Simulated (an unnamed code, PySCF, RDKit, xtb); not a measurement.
# CH4ClSi2: from the formula to a structure

Task: start from the formula CH4ClSi2 (odd number of electrons), draw up candidate structures, narrow them down in stages, and characterise the one that lies lowest at 298.15 K.

The funnel: GFN2-xTB relaxations, single points with a density functional, relaxations at PBE0-D3(BJ)/def2-SVP, harmonic vibrations, and a last energy at a higher level. All values are calculated.

6 further runs of the same task are left out: 6 set aside as unsound or not needed.

**1. Possible bonding patterns**

A program enumerates the bonding patterns with one Lewis structure each (two rings at most, one unusual centre or charged pair), with their diastereomers. O–O, O–halogen and N–halogen bonds and N–N–N chains are not drawn. That gives 42 candidates.

c062 Cl[C]1[SiH2][SiH2]1; c070 [CH2][SiH2][Si]Cl; c128 Cl[Si]1C[SiH2]1; c157 [SiH3]/[Si]=C/Cl; c163 C/[SiH]=[Si]/Cl; c187 [CH2][Si@H]([SiH])Cl; c216 [SiH2]/C=[SiH]\Cl; c222 [SiH3]/[SiH]=[C]\Cl; c227 C/[Si]=[SiH]/Cl; c240 [CH]=[SiH][SiH2]Cl; c254 [SiH2]=[Si]CCl; c263 C=[Si]([SiH2])Cl; c305 [CH][SiH2][SiH]Cl; c321 Cl[Si@@H]1C[SiH]1; c356 C/[SiH]=[Si]\Cl; c388 [SiH3]/C=[Si]/Cl; c394 [SiH3]/[Si]=C\Cl; c426 [SiH2]=[C][SiH2]Cl; c459 [SiH2]/C=[SiH]/Cl; c511 [CH]=[Si]([SiH3])Cl; c540 [SiH2]/[SiH]=C/Cl; c549 C=[SiH][SiH]Cl; c563 C=[Si][SiH2]Cl; c574 Cl[C@@H]1[SiH][SiH2]1; c588 [SiH2]C[Si]Cl; c595 [SiH3]/[C]=[SiH]\Cl; c614 C/[Si]=[SiH]\Cl; c619 [CH]=[Si@H-]([SiH2+])Cl; c654 [SiH3]/C=[Si]\Cl; c686 [SiH]C([SiH2])Cl; c707 [SiH]=C([SiH3])Cl; c753 [SiH2][SiH2][C]Cl; c804 Cl[Si@@H]1[CH][SiH2]1; c805 [SiH]=C[SiH2]Cl; c807 [SiH]C[SiH]Cl; c820 C[Si](=[SiH])Cl; c852 [SiH3]/[C]=[SiH]/Cl; c868 [SiH2]C(=[SiH2])Cl; c921 [SiH]=[SiH]CCl; c933 [SiH][SiH2][CH]Cl; and 2 more.

Candidates are built by distance geometry, with a force field where one applies, in up to four conformers (letters a to d). 6 starts with atoms placed at random are added, to find patterns that the rules miss.

**2. First filter: tight binding**

All 105 starts are relaxed the same way. One of them, c170 (atoms placed at random), in full:

start.xyz

```xyz
8
c170
C     -1.199300     1.468570     0.662850
Cl     0.140430     0.357960    -0.131960
Si    -1.536650    -1.026740     0.933120
Si     1.032300    -1.274990     0.442010
H      1.398080    -0.473300     1.864930
H      1.687060    -0.208840     0.874970
H     -1.933820    -0.616190    -0.197690
H     -0.158750    -0.963330    -0.920480
```

Run with:

```sh
$ xtb start.xyz --gfn 2 --opt --uhf 1
```

What it wrote, shortened:

```text
* xtb version 6.7.1
[...]
          :  # basis functions                  38          :
[...]
          :  # electrons                        23          :
[...]
          :  Hamiltonian                  GFN2-xTB          :
[...]
          :  net charge                          0          :
          :  unpaired electrons                  1          :
[...]
   *** convergence criteria satisfied after 20 iterations ***
[...]
   *** GEOMETRY OPTIMIZATION CONVERGED AFTER 33 ITERATIONS ***
[...]
   *** convergence criteria satisfied after 3 iterations ***
[...]
         ::                     SUMMARY                     ::
         :::::::::::::::::::::::::::::::::::::::::::::::::::::
         :: total energy             -12.049499069451 Eh    ::
         :: gradient norm              0.000621601964 Eh/a0 ::
         :: HOMO-LUMO gap              2.127834276662 eV    ::
         ::.................................................::
         :: SCC energy               -12.121129300180 Eh    ::
         :: -> isotropic ES            0.015677028138 Eh    ::
         :: -> anisotropic ES          0.000084619181 Eh    ::
         :: -> anisotropic XC         -0.006309081952 Eh    ::
         :: -> dispersion             -0.006119048015 Eh    ::
         :: repulsion energy           0.071630230729 Eh    ::
         :: add. restraining           0.000000000000 Eh    ::
         :: total charge               0.000000000000 e     ::
         :::::::::::::::::::::::::::::::::::::::::::::::::::::
[...]
        12        1.0058           -0.3288003              -8.9471 (HOMO)
        13                         -0.2506038              -6.8193 (LUMO)
[...]
          | TOTAL ENERGY              -12.049499069451 Eh   |
          | GRADIENT NORM               0.000621601964 Eh/α |
          | HOMO-LUMO GAP               2.127834276662 eV   |
           -------------------------------------------------
[...]
```

**3. Distinct minima at GFN2-xTB**

105 of the 105 relaxations converged; 58 ended on a minimum already found. 47 distinct structures remain, the lowest 22 here:

| label | start | SMILES after | spin | energy (kcal/mol) | note |
| --- | --- | --- | --- | --- | --- |
| c163b | drawn | C/[SiH]=[Si]/Cl | doublet | 0.0 |  |
| c227a | drawn | C/[Si]=[SiH]/Cl | doublet | 2.6 |  |
| c356a | drawn | C/[SiH]=[Si]\Cl | doublet | 5.7 |  |
| c820b | drawn | C[Si](=[SiH])Cl | doublet | 9.1 |  |
| c614a | drawn | C/[Si]=[SiH]\Cl | doublet | 10.6 |  |
| c379 | random | C[Si](=[SiH])Cl | doublet | 12.7 |  |
| c588b | drawn | Cl[Si]1C[SiH2]1 | doublet | 21.0 | bonds changed |
| c216a | drawn | [SiH2]/C=[SiH]\Cl | doublet | 21.1 |  |
| c459b | drawn | [SiH2]/C=[SiH]/Cl | doublet | 23.1 |  |
| c563a | drawn | C=[Si][SiH2]Cl | doublet | 23.6 |  |
| c563b | drawn | C=[Si][SiH2]Cl | doublet | 23.6 |  |
| c805a | drawn | [SiH]=C[SiH2]Cl | doublet | 24.6 |  |
| c588c | drawn | [SiH2]C[Si]Cl | doublet | 24.8 |  |
| c654a | drawn | [SiH3]/C=[Si]\Cl | doublet | 25.8 |  |
| c263a | drawn | C=[Si]([SiH2])Cl | doublet | 25.9 |  |
| c187b | drawn | C=[SiH][SiH]Cl | doublet | 26.0 | bonds changed |
| c807c | drawn | Cl[Si@@H]1C[SiH]1 | doublet | 28.1 | bonds changed |
| c588a | drawn | [SiH2]C[Si]Cl | doublet | 28.3 |  |
| c321b | drawn | [SiH]C[SiH]Cl | doublet | 32.6 | bonds changed |
| c062a | drawn | [SiH2]=[C][SiH2]Cl | doublet | 32.6 | bonds changed |
| c426a | drawn | [SiH2]=[C][SiH2]Cl | doublet | 32.7 |  |
| c807d | drawn | [SiH]C[SiH]Cl | doublet | 34.4 |  |

GFN2-xTB has no spin polarisation, so it can't rank spin states and is rough for open shells.

**4. Single points on the low minima**

A choice of the minima (the low ones first, few conformers of a pattern, up to a cap) and the lowest that fell apart get a single point at r2SCAN-D4/def2-SVP on the tight-binding geometry, and one at HF/STO-3G for comparison. Within 30 kcal/mol but not screened, among others: c807c, c588a. The first, c163b:

input.yaml

```yaml
crystal:
  periodic: [false, false, false]
  atoms:
    - {symbol: C, position_ang: [0.283676, -0.065031, 1.664760]}
    - {symbol: Cl, position_ang: [-4.118044, 0.088120, -0.972036]}
    - {symbol: Si, position_ang: [-0.949680, -0.615854, 0.317793]}
    - {symbol: Si, position_ang: [-2.764448, 0.642833, 0.562077]}
    - {symbol: H, position_ang: [-0.134158, 0.707659, 2.301984]}
    - {symbol: H, position_ang: [1.192708, 0.331348, 1.221929]}
    - {symbol: H, position_ang: [0.568624, -0.897505, 2.300419]}
    - {symbol: H, position_ang: [-0.128810, -1.678169, -0.336557]}
basis:
  gaussian:
    orbitals: def2-SVP
magnetization:
  spin_polarized: true
  initial_magnetization: 1
hamiltonian:
  xc: {name: r2SCAN}
  dispersion: d4
scf:
  lower_state_search: "off"
output: {orbitals: {seedname: orbitals}}
```

Run with:

```sh
$ dft run input.yaml --threads 2 --pin off --max-ram 4350MiB --events-out events.jsonl --progress --plain --runs-dir runs
```

What it wrote, shortened:

```text
Warning: RAYON_NUM_THREADS=2 ignored (pool sized by the plan → 2); use --threads N
Functional definition: r2SCAN
  name "r2SCAN"
[...]
977 factors; their error is unknown
[...]
mean field -29366.54822771 eV, -1079.2007420070 hartree, gradient 9.2e-6 eV, S^2 0.759813; 0 other end points of the search recorded, 0 dependent functions left out
reference -29366.54823845 eV, -1079.2007424016 hartree; 28, 27 occupied and 60, 61 virtual orbitals, 977 factors
Total energy: -29366.59893408 eV, -1079.2026054318 hartree
Checks for a lower state left out: stability, starts, cluster_reference, orbital_swaps, neighbouring_geometries, increment
```

It took 1.6 s on 2 threads of Intel Xeon 6975P-C (Granite Rapids), shared host.

Relative energies in kcal/mol, each column from its lowest structure that stays in one piece:

| label | SMILES | spin | GFN2-xTB | HF/STO-3G | r2SCAN-D4/def2-SVP |
| --- | --- | --- | --- | --- | --- |
| c379 | C[Si](=[SiH])Cl | doublet | 12.7 | 13.6 | 0.0 |
| c356a | C/[SiH]=[Si]\Cl | doublet | 5.7 | 6.3 | 1.2 |
| c820b | C[Si](=[SiH])Cl | doublet | 9.1 | 14.4 | 1.5 |
| c588b | Cl[Si]1C[SiH2]1 | doublet | 21.0 | 10.2 | 2.1 |
| c163b | C/[SiH]=[Si]/Cl | doublet | 0.0 | 8.7 | 2.9 |
| c588c | [SiH2]C[Si]Cl | doublet | 24.8 | 0.0 | 4.1 |
| c216a | [SiH2]/C=[SiH]\Cl | doublet | 21.1 | 23.1 | 8.2 |
| c227a | C/[Si]=[SiH]/Cl | doublet | 2.6 | 15.2 | 8.8 |
| c614a | C/[Si]=[SiH]\Cl | doublet | 10.6 | 13.8 | 9.0 |
| c459b | [SiH2]/C=[SiH]/Cl | doublet | 23.1 | 24.2 | 9.6 |
| c263a | C=[Si]([SiH2])Cl | doublet | 25.9 | 20.9 | 11.8 |
| c654a | [SiH3]/C=[Si]\Cl | doublet | 25.8 | 4.2 | 13.2 |
| c187b | C=[SiH][SiH]Cl | doublet | 26.0 | 19.9 | 14.2 |
| c805a | [SiH]=C[SiH2]Cl | doublet | 24.6 | 24.1 | 15.0 |
| c563a | C=[Si][SiH2]Cl | doublet | 23.6 | 21.4 | 21.5 |
| c563b | C=[Si][SiH2]Cl | doublet | 23.6 | 22.2 | 22.1 |
| c294 | [Cl].[SiH][CH][SiH2] | doublet | 67.9 | 125.2 | 83.5 |

Measured from c379, GFN2-xTB misplaces c227a by 19 kcal/mol against r2SCAN-D4/def2-SVP, so minima dropped on its energies alone could hide the lowest isomer.

**5. A second chance for lost patterns**

Some ordinary bonding patterns rearranged or fell apart under GFN2-xTB. Their starts are relaxed at r2SCAN-D4/def2-SVP instead (label ending in r). The first, c574ar:

input.yaml

```yaml
crystal:
  periodic: [false, false, false]
  atoms:
    - {symbol: C, position_ang: [-0.260560, -0.905465, 1.175340]}
    - {symbol: Cl, position_ang: [-1.268014, -2.317201, 1.495635]}
    - {symbol: Si, position_ang: [-0.585940, 0.533018, 2.305439]}
    - {symbol: Si, position_ang: [-0.648505, -0.098656, -0.350729]}
    - {symbol: H, position_ang: [0.723874, -1.267945, 1.228491]}
    - {symbol: H, position_ang: [-1.998018, 0.829220, 2.497988]}
    - {symbol: H, position_ang: [0.362469, 0.925502, -0.754897]}
    - {symbol: H, position_ang: [-2.032209, 0.420477, -0.574859]}
basis:
  gaussian:
    orbitals: def2-SVP
total_charge: 0
magnetization:
  spin_polarized: true
  initial_magnetization: 1
hamiltonian:
  xc: r2scan
  dispersion: d4
relax:
  f_tol: 0.01
output:
  orbitals: {seedname: orbitals}
```

Run with:

```sh
$ dft run input.yaml --threads 2 --pin off --max-ram 4350MiB --events-out events.jsonl --progress --plain --runs-dir runs
```

What it wrote, shortened:

```text
Warning: RAYON_NUM_THREADS=2 ignored (pool sized by the plan → 2); use --threads N
[...]
[... 2 set-up lines as earlier in the session ...]
[...]
977 factors; their error is unknown
[...]
mean field -29363.74133309 eV, -1079.0975905324 hartree, gradient 3.0e-5 eV, S^2 0.904178; 5 other end points of the search recorded, 0 dependent functions left out
[...]
reference -29363.74134337 eV, -1079.0975909103 hartree; 28, 27 occupied and 60, 61 virtual orbitals, 977 factors
[...]
Atom 3 at    -0.896468     0.294423     0.171825 Å, force    -0.002876    -0.000639     0.000237 eV/Å
Atom 4 at     0.768910    -1.379758     1.167278 Å, force     0.004516    -0.001284     0.001992 eV/Å
Atom 5 at    -1.366088     1.245405     1.377221 Å, force    -0.000523     0.001293    -0.001712 eV/Å
Atom 6 at     0.069043     1.092653    -0.630161 Å, force     0.001239    -0.001176    -0.001407 eV/Å
Atom 7 at    -2.172295     0.002328    -0.530927 Å, force     0.000787     0.002438     0.001737 eV/Å
Dipole moment:     0.146396     0.254305    -0.392800 e Å
```

Wall time 50 s (2 threads of Intel Xeon 6975P-C (Granite Rapids), shared host).

Energies at r2SCAN-D4/def2-SVP after that relaxation, from the lowest structure of the screen (which was not relaxed at this level):

| label | SMILES | spin | energy (kcal/mol) |
| --- | --- | --- | --- |
| c574ar | [Cl][CH]1[Si][H][SiH2]1 ‡ | doublet | 40.1 |

‡ marks the bonded skeleton alone, with all bonds drawn single: no Lewis structure was assigned that passes a check against the bond lengths.

**6. Refinement at PBE0-D3(BJ)/def2-SVP**

6 candidates are relaxed at PBE0-D3(BJ)/def2-SVP (chosen among the lowest in one piece). The first, c379:

input.yaml

```yaml
crystal:
  periodic: [false, false, false]
  atoms:
    - {symbol: C, position_ang: [0.035683, -1.382917, -0.453998]}
    - {symbol: Cl, position_ang: [-0.632469, 1.145056, -2.103501]}
    - {symbol: Si, position_ang: [-0.568896, 0.399072, -0.155403]}
    - {symbol: Si, position_ang: [-0.890263, 0.915200, 1.974592]}
    - {symbol: H, position_ang: [0.032168, -1.946949, 0.472579]}
    - {symbol: H, position_ang: [1.050299, -1.395897, -0.844387]}
    - {symbol: H, position_ang: [-1.343613, 2.347587, 1.882438]}
    - {symbol: H, position_ang: [-0.596159, -1.907412, -1.166081]}
basis:
  gaussian: {orbitals: def2-SVP}
magnetization: {spin_polarized: true, initial_magnetization: 1}
hamiltonian: {xc: pbe0, dispersion: d3bj}
relax: {f_tol: 0.003}
```

Run with:

```sh
$ dft run input.yaml --threads 2 --pin off --max-ram 4350MiB --events-out events.jsonl --progress --plain --runs-dir runs
```

What it wrote, shortened:

```text
Warning: RAYON_NUM_THREADS=2 ignored (pool sized by the plan → 2); use --threads N
[...]
Functional definition: PBE0
  name "PBE0"
[...]
900 factors; integrals over basis functions are off by at most 3.9e-4 eV
[...]
mean field -29357.46601926 eV, -1078.8669770026 hartree, gradient 5.6e-5 eV, S^2 0.755678; 2 other end points of the search recorded, 0 dependent functions left out
[...]
Atom 3 at    -0.990075     1.032854     2.102005 Å, force    -0.000299     0.001226    -0.001220 eV/Å
Atom 4 at     0.152544    -2.083684     0.423856 Å, force    -0.000136     0.000485    -0.000554 eV/Å
Atom 5 at     1.031378    -1.391739    -0.979746 Å, force    -0.000337     0.000094     0.000423 eV/Å
Atom 6 at    -1.328703     2.373065     1.440434 Å, force     0.000380    -0.001341     0.000706 eV/Å
Atom 7 at    -0.657669    -1.910112    -1.168252 Å, force     0.000278    -0.000076     0.000589 eV/Å
Dipole moment:     0.143132    -0.390881    -0.208344 e Å
```

It took 20 s on 2 threads of Intel Xeon 6975P-C (Granite Rapids), shared host.

Energy change by step (eV): 0.0000, -0.1219, -0.1747, -0.1807, -0.1833, -0.1946, -0.1952, -0.1953, -0.1953, -0.1953.

After the run. Bond lengths: C1–Si3 1.869 Å, Cl2–Si3 2.076 Å, Si3–Si4 2.274 Å, C1–H5 1.100 Å, C1–H6 1.102 Å, Si4–H7 1.532 Å, C1–H8 1.102 Å. Angles: C1–Si3–Cl2 105.9°, C1–Si3–Si4 127.6°, Cl2–Si3–Si4 126.5°, Si3–C1–H5 110.3°, Si3–C1–H6 110.3°, Si3–C1–H8 110.3°, Si3–Si4–H7 86.9°, H5–C1–H6 109.2°, H5–C1–H8 109.2°, H6–C1–H8 107.5°.

**7. The relaxed candidates**

| label | spin | r2SCAN-D4/def2-SVP (kcal/mol) | PBE0-D3(BJ)/def2-SVP, relaxed (kcal/mol) | time |
| --- | --- | --- | --- | --- |
| c356a | doublet | 1.2 | 0.0 | 21 s |
| c820b | doublet | 1.5 | 0.7 | 18 s |
| c379 | doublet | 0.0 | 0.9 | 20 s |
| c163b | doublet | 2.9 | 1.2 | 19 s |
| c588b | doublet | 2.1 | 3.5 | 21 s |
| c588c | doublet | 4.1 | 8.5 | 23 s |

c356a: Bond lengths: C1–Si3 1.874 Å, Cl2–Si4 2.137 Å, Si3–Si4 2.318 Å, C1–H5 1.100 Å, C1–H6 1.102 Å, C1–H7 1.102 Å, Si3–H8 1.500 Å. Angles: C1–Si3–Si4 127.1°, Cl2–Si4–Si3 93.6°, C1–Si3–H8 111.7°, Si4–Si3–H8 121.2°, Si3–C1–H5 109.3°, Si3–C1–H6 110.7°, Si3–C1–H7 110.7°, H5–C1–H6 109.2°, H5–C1–H7 109.1°, H6–C1–H7 107.8°.

c820b: Bond lengths: C1–Si3 1.872 Å, Cl2–Si3 2.075 Å, Si3–Si4 2.272 Å, C1–H5 1.102 Å, C1–H6 1.099 Å, C1–H7 1.102 Å, Si4–H8 1.544 Å. Angles: C1–Si3–Cl2 105.5°, C1–Si3–Si4 133.5°, Cl2–Si3–Si4 121.0°, Si3–C1–H5 109.9°, Si3–C1–H6 110.6°, Si3–C1–H7 109.9°, Si3–Si4–H8 82.0°, H5–C1–H6 109.4°, H5–C1–H7 107.6°, H6–C1–H7 109.4°.

c379: Bond lengths: C1–Si3 1.869 Å, Cl2–Si3 2.076 Å, Si3–Si4 2.274 Å, C1–H5 1.100 Å, C1–H6 1.102 Å, Si4–H7 1.532 Å, C1–H8 1.102 Å. Angles: C1–Si3–Cl2 105.9°, C1–Si3–Si4 127.6°, Cl2–Si3–Si4 126.5°, Si3–C1–H5 110.3°, Si3–C1–H6 110.3°, Si3–C1–H8 110.3°, Si3–Si4–H7 86.9°, H5–C1–H6 109.2°, H5–C1–H8 109.2°, H6–C1–H8 107.5°.

c163b: Bond lengths: C1–Si3 1.879 Å, Cl2–Si4 2.128 Å, Si3–Si4 2.318 Å, C1–H5 1.100 Å, C1–H6 1.102 Å, C1–H7 1.102 Å, Si3–H8 1.500 Å. Angles: C1–Si3–Si4 123.6°, Cl2–Si4–Si3 94.5°, C1–Si3–H8 110.9°, Si4–Si3–H8 125.5°, Si3–C1–H5 111.2°, Si3–C1–H6 110.5°, Si3–C1–H7 110.6°, H5–C1–H6 108.5°, H5–C1–H7 108.5°, H6–C1–H7 107.3°.

**8. Are they minima? Harmonic frequencies**

The lowest few in one piece go on as finalists (c588b, c588c drop out). Harmonic vibrations at PBE0-D3(BJ)/def2-SVP test each finalist and give the zero-point energy and the thermal terms. The first, c356a:

input.yaml

```yaml
crystal:
  periodic: [false, false, false]
  atoms:
    - symbol: C
      position_ang: [0.118691, -0.014045, 1.566161]
    - symbol: Cl
      position_ang: [-3.291043, 0.984863, 0.767839]
    - symbol: Si
      position_ang: [-0.719137, -0.903788, 0.145573]
    - symbol: Si
      position_ang: [-2.865956, -0.551062, -0.655583]
    - symbol: H
      position_ang: [-0.570039, 0.734771, 1.983609]
    - symbol: H
      position_ang: [1.036615, 0.489867, 1.223153]
    - symbol: H
      position_ang: [0.401648, -0.725911, 2.358255]
    - symbol: H
      position_ang: [0.180094, -1.935080, -0.469597]
basis:
  gaussian: {orbitals: def2-SVP}
hamiltonian: {xc: pbe0, dispersion: d3bj}
scf: {lower_state_search: "off"}
phonons: {}
magnetization: {spin_polarized: true, initial_magnetization: 1}
```

Run with:

```sh
$ dft run input.yaml --threads 2 --pin off --max-ram 4350MiB --events-out events.jsonl --progress --plain --runs-dir runs
```

What it wrote, shortened:

```text
Warning: RAYON_NUM_THREADS=2 ignored (pool sized by the plan → 2); use --threads N
[... 2 set-up lines as earlier in the session ...]
[...]
901 factors; integrals over basis functions are off by at most 2.9e-4 eV
[...]
mean field -29357.69970185 eV, -1078.8755646796 hartree, gradient 7.0e-6 eV, S^2 0.756109; 0 other end points of the search recorded, 0 dependent functions left out
[...]
Atom 6 at     0.401648    -0.725911     2.358255 Å, force     0.000532    -0.000249     0.000267 eV/Å
Atom 7 at     0.180094    -1.935080    -0.469597 Å, force    -0.000189     0.000121     0.000151 eV/Å
Dipole moment:     0.498058    -0.144421     0.118531 e Å
Vibrations: 74.95 109.60 116.46 230.46 313.30 424.28 481.39 637.11 687.30 733.85 895.74 1242.46 1411.22 1423.74 2200.03 3053.09 3154.55 3179.62 cm⁻¹, zero-point energy 1.262725 eV
Checks for a lower state left out: stability, starts, cluster_reference, orbital_swaps, neighbouring_geometries, increment
```

Wall time 50 s (2 threads of Intel Xeon 6975P-C (Granite Rapids), shared host).

**9. Zero-point energy and free-energy terms**

At 298.15 K and 1 atm, ideal gas, rigid rotor and harmonic oscillator:

| label | SMILES | spin | point group | lowest mode (cm⁻¹) | zero-point (kcal/mol) | G − E (kcal/mol) |
| --- | --- | --- | --- | --- | --- | --- |
| c356a | [CH3][SiH][Si][Cl] ‡ | doublet | Cs | 75 | 29.1 | 8.7 |
| c820b | [CH3][Si]([SiH])[Cl] ‡ | doublet | Cs | 85 | 28.6 | 8.1 |
| c379 | [CH3][Si]([SiH])[Cl] ‡ | doublet | Cs | 87 | 28.7 | 8.3 |
| c163b | [CH3][SiH][Si][Cl] ‡ | doublet | Cs | 81 | 29.0 | 8.4 |

‡ marks the bonded skeleton alone, with all bonds drawn single: no Lewis structure was assigned that passes a check against the bond lengths.

**10. Energies at the top level**

Single points at CCSD(T)/def2-SVP + MP2/def2-TZVPP - MP2/def2-SVP on the refined geometries decide the order.

c356a, CCSD(T)/def2-SVP:

input.yaml

```yaml
crystal:
  periodic: [false, false, false]
  atoms:
    - {symbol: C, position_ang: [0.118691, -0.014045, 1.566161]}
    - {symbol: Cl, position_ang: [-3.291043, 0.984863, 0.767839]}
    - {symbol: Si, position_ang: [-0.719137, -0.903788, 0.145573]}
    - {symbol: Si, position_ang: [-2.865956, -0.551062, -0.655583]}
    - {symbol: H, position_ang: [-0.570039, 0.734771, 1.983609]}
    - {symbol: H, position_ang: [1.036615, 0.489867, 1.223153]}
    - {symbol: H, position_ang: [0.401648, -0.725911, 2.358255]}
    - {symbol: H, position_ang: [0.180094, -1.935080, -0.469597]}
basis:
  gaussian:
    orbitals: def2-SVP
magnetization:
  spin_polarized: true
  initial_magnetization: 1
correlation:
  method: ccsd_t
  frozen_orbitals: {Si: 5, H: 0, Cl: 5, C: 1}
scf:
  omitted_lower_state_checks: [cluster_reference]
```

Run with:

```sh
$ dft run input.yaml --threads 2 --pin off --max-ram 4350MiB --events-out events.jsonl --progress --plain --runs-dir runs
```

What it wrote, shortened:

```text
Warning: RAYON_NUM_THREADS=2 ignored (pool sized by the plan → 2); use --threads N
Functional definition: HF
  name "HF"
[...]
851 factors; integrals over basis functions are off by at most 1.2e-3 eV
[...]
mean field -29311.65491104 eV, -1077.1834498273 hartree, gradient 2.6e-6 eV, S^2 0.767735; 2 other end points of the search recorded, 0 dependent functions left out
16 core orbitals not correlated: weight in the atoms' cores, before any rotation towards them, 1.000 or more for the frozen orbitals, at most 0.000 for the correlated occupied ones
reference -29311.65491104 eV, -1077.1834498273 hartree; 12, 11 occupied and 60, 61 virtual orbitals, 851 factors
second order -11.90781017 eV of doubles, -0.00000000 eV of singles
cycle   1  -12.98231414 eV  change    -1.1e0 eV  update   9.5e-2
[...]
cycle  11  -13.46603128 eV  change   -7.7e-6 eV  update   2.0e-5
perturbative correction -0.42248344 eV, -0.0155259799 hartree
Total energy: -29325.54342575 eV, -1077.6938433290 hartree
Checks for a lower state left out: cluster_reference
```

Wall time 5.4 s (2 threads of Intel Xeon 6975P-C (Granite Rapids), shared host).

(Part 1 of 2 ends here.)
